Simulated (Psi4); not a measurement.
# CdCl2 (SMILES [Cl][Cd][Cl]): B2PLYP/def2-SVP (density fitting, core potential, density fitting for correlation, sweep point 3)

Aim: the vertical singlet–triplet gap of CdCl2 at B2PLYP/def2-SVP (density fitting, core potential, density fitting for correlation, sweep point 3), from 2 runs. 

The results are computed with Psi4 1.11.

4 further runs of the same task are left out: 4 set aside as unsound or not needed.

**1. The structure to begin with**

CdCl2 has 3 atoms, charge 0, and is taken as a singlet. SMILES: `[Cl][Cd][Cl]`. Geometry: a GFN1-xTB relaxation, a rough one for these elements and not checked as a minimum.

Bond lengths: Cd1–Cl2 2.234 Å, Cd1–Cl3 2.233 Å. Angles: Cl2–Cd1–Cl3 179.8°.

**2. A single-point energy at B2PLYP/def2-SVP (density fitting, core potential, density fitting for correlation, sweep point 3)**

Contents of job.in:

```
memory 1600 MB

molecule system {
  Cd    -0.002660    -0.001530    -0.000320
  Cl    -0.014800    -0.019460     2.233650
  Cl     0.017460     0.020990    -2.233330
  units angstrom
  symmetry c1
}

set {
  basis                def2-SVP
  reference            rks
  puream               true
  scf_type             df
  num_frozen_docc      10
  dft_radial_points    35
  dft_spherical_points 110
}

energy_value, wavefunction = energy("b2plyp", return_wfn=True)
```

On the command line:

```sh
$ psi4 -i job.in -o job.out -n 1
```

job.out, cut to the lines that bear on the results:

```text
[...]
    !!!  WARNING: ECP capability is in beta. Please check occupations closely.  !!!
[...]
  Running in c1 symmetry.
[...]
  Nuclear repulsion =  195.334026382142781
[...]
  Multiplicity = 1
[...]
  Nalpha       = 27
  Nbeta        = 27
[...]
    Number of basis functions: 67
[...]
   @DF-RKS iter   1: -1087.16364768022868   -8.60679e-01   5.29529e-03 DIIS/ADIIS
[...]
   @DF-RKS iter   7: -1087.25188203367111   -9.33246e-08   7.29695e-07 DIIS
[...]
    Orbital Energies [Eh]
    ---------------------
    Doubly Occupied:
       1A   -102.860833     2A   -102.860710     3A     -9.892956
       4A     -9.892852     5A     -7.537555     6A     -7.537461
       7A     -7.533071     8A     -7.533071     9A     -7.532978
      10A     -7.532978    11A     -4.506317    12A     -2.952206
      13A     -2.952077    14A     -2.952077    15A     -0.918751
      16A     -0.897546    17A     -0.682874    18A     -0.682874
      19A     -0.676677    20A     -0.676503    21A     -0.676092
      22A     -0.426424    23A     -0.401860    24A     -0.378340
      25A     -0.378339    26A     -0.359708    27A     -0.359708
[...]
  @DF-RKS Final Energy: -1087.25188203367111
   => Energetics <=
    Nuclear Repulsion Energy =            195.3340263821427811
    One-Electron Energy =               -1957.5125879748334228
    Two-Electron Energy =                 709.3449834739210473
    DFT Exchange-Correlation Energy =     -34.4183039149016636
    Empirical Dispersion Energy =           0.0000000000000000
    VV10 Nonlocal Energy =                  0.0000000000000000
    Total Energy =                      -1087.2518820336711087
[...]
 Multipole Moments:
 ------------------------------------------------------------------------------------
     Multipole            Electronic (a.u.)      Nuclear  (a.u.)        Total (a.u.)
 ------------------------------------------------------------------------------------
 L = 1.  Multiply by 2.5417464519 to convert [e a0] to [Debye]
 Dipole X            :          0.1237046           -0.1170537            0.0066509
 Dipole Y            :         -0.0136189            0.0122066           -0.0014123
 Dipole Z            :          0.0000000           -0.0000000            0.0000000
 Magnitude           :                                                    0.0067992
[...]
```

It took 2.4 s on 1 thread of Intel Xeon Platinum 8488C (Sapphire Rapids), shared host; peak memory 0.23 GiB.

**3. The triplet**

Contents of calc.in:

```
memory 1600 MB

molecule m {
  0 3
  Cd    -0.002660    -0.001530    -0.000320
  Cl    -0.014800    -0.019460     2.233650
  Cl     0.017460     0.020990    -2.233330
  symmetry c1
}

set basis def2-SVP
set reference uks
set puream true
set scf_type df
set num_frozen_docc 10
set dft_radial_points 35
set dft_spherical_points 110
set maxiter 150

e, wfn = energy("b2plyp", return_wfn=True)
print_variables()
```

On the command line:

```sh
$ psi4 -i calc.in -o calc.out -n 1
```

calc.out, cut to the lines that bear on the results:

```text
[...]
    !!!  WARNING: ECP capability is in beta. Please check occupations closely.  !!!
[...]
  Running in c1 symmetry.
[...]
  Nuclear repulsion =  195.334026382142781
[...]
  Multiplicity = 3
[...]
  Nalpha       = 28
  Nbeta        = 26
[...]
    Number of basis functions: 67
[...]
   @DF-UKS iter   1: -1087.01868046058189   -7.15712e-01   3.08248e-03 DIIS/ADIIS
[...]
   @DF-UKS iter  14: -1087.04739320147314   -4.39161e-08   3.59083e-07 DIIS
[...]
   @S^2 Observed:                2.015381310E+00
[...]
    Orbital Energies [Eh]
    ---------------------
    Alpha Occupied:
       1A   -102.909318     2A   -102.906604     3A     -9.942764
       4A     -9.940060     5A     -7.592595     6A     -7.589654
       7A     -7.584515     8A     -7.581915     9A     -7.579617
      10A     -7.576988    11A     -4.475849    12A     -2.924918
      13A     -2.920404    14A     -2.917000    15A     -0.973182
      16A     -0.958502    17A     -0.672504    18A     -0.657456
      19A     -0.653224    20A     -0.641898    21A     -0.641733
      22A     -0.452683    23A     -0.450239    24A     -0.447336
      25A     -0.430240    26A     -0.415933    27A     -0.398347
      28A     -0.156668
    Alpha Virtual:
[...]
  @DF-UKS Final Energy: -1087.04739320147314
   => Energetics <=
    Nuclear Repulsion Energy =            195.3340263821427811
    One-Electron Energy =               -1956.6130667768302374
    Two-Electron Energy =                 708.6186005751150105
    DFT Exchange-Correlation Energy =     -34.3869533819009163
    Empirical Dispersion Energy =           0.0000000000000000
    VV10 Nonlocal Energy =                  0.0000000000000000
    Total Energy =                      -1087.0473932014731417
[...]
 Multipole Moments:
 ------------------------------------------------------------------------------------
     Multipole            Electronic (a.u.)      Nuclear  (a.u.)        Total (a.u.)
 ------------------------------------------------------------------------------------
 L = 1.  Multiply by 2.5417464519 to convert [e a0] to [Debye]
 Dipole X            :          0.1090642           -0.1170537           -0.0079894
 Dipole Y            :          0.0176626            0.0122066            0.0298691
 Dipole Z            :          0.0001013           -0.0000000            0.0001013
 Magnitude           :                                                    0.0309194
[...]
```

Wall time 3.6 s (1 thread of Intel Xeon Platinum 8488C (Sapphire Rapids), shared host); peak memory 0.23 GiB.

**4. Outcome**

Level: B2PLYP/def2-SVP (density fitting, core potential, density fitting for correlation, sweep point 3), 10 core orbitals frozen.

```
                                                         quantity           value
                                            singlet: total energy  -1087.45234 Eh
                       singlet: HOMO energy (SCF part's orbitals)        -9.79 eV
                       singlet: LUMO energy (SCF part's orbitals)        -0.70 eV
                     singlet: HOMO–LUMO gap (SCF part's orbitals)         9.08 eV
                                            triplet: total energy  -1087.25724 Eh
triplet: HOMO energy (SCF part's orbitals) (highest over α and β)        -4.26 eV
                                                    triplet: ⟨S²⟩           2.015
                 vertical energy of the triplet above the singlet        5.309 eV
```

What this shows: At this shape the triplet lies 5.31 eV (122 kcal/mol) above the singlet.
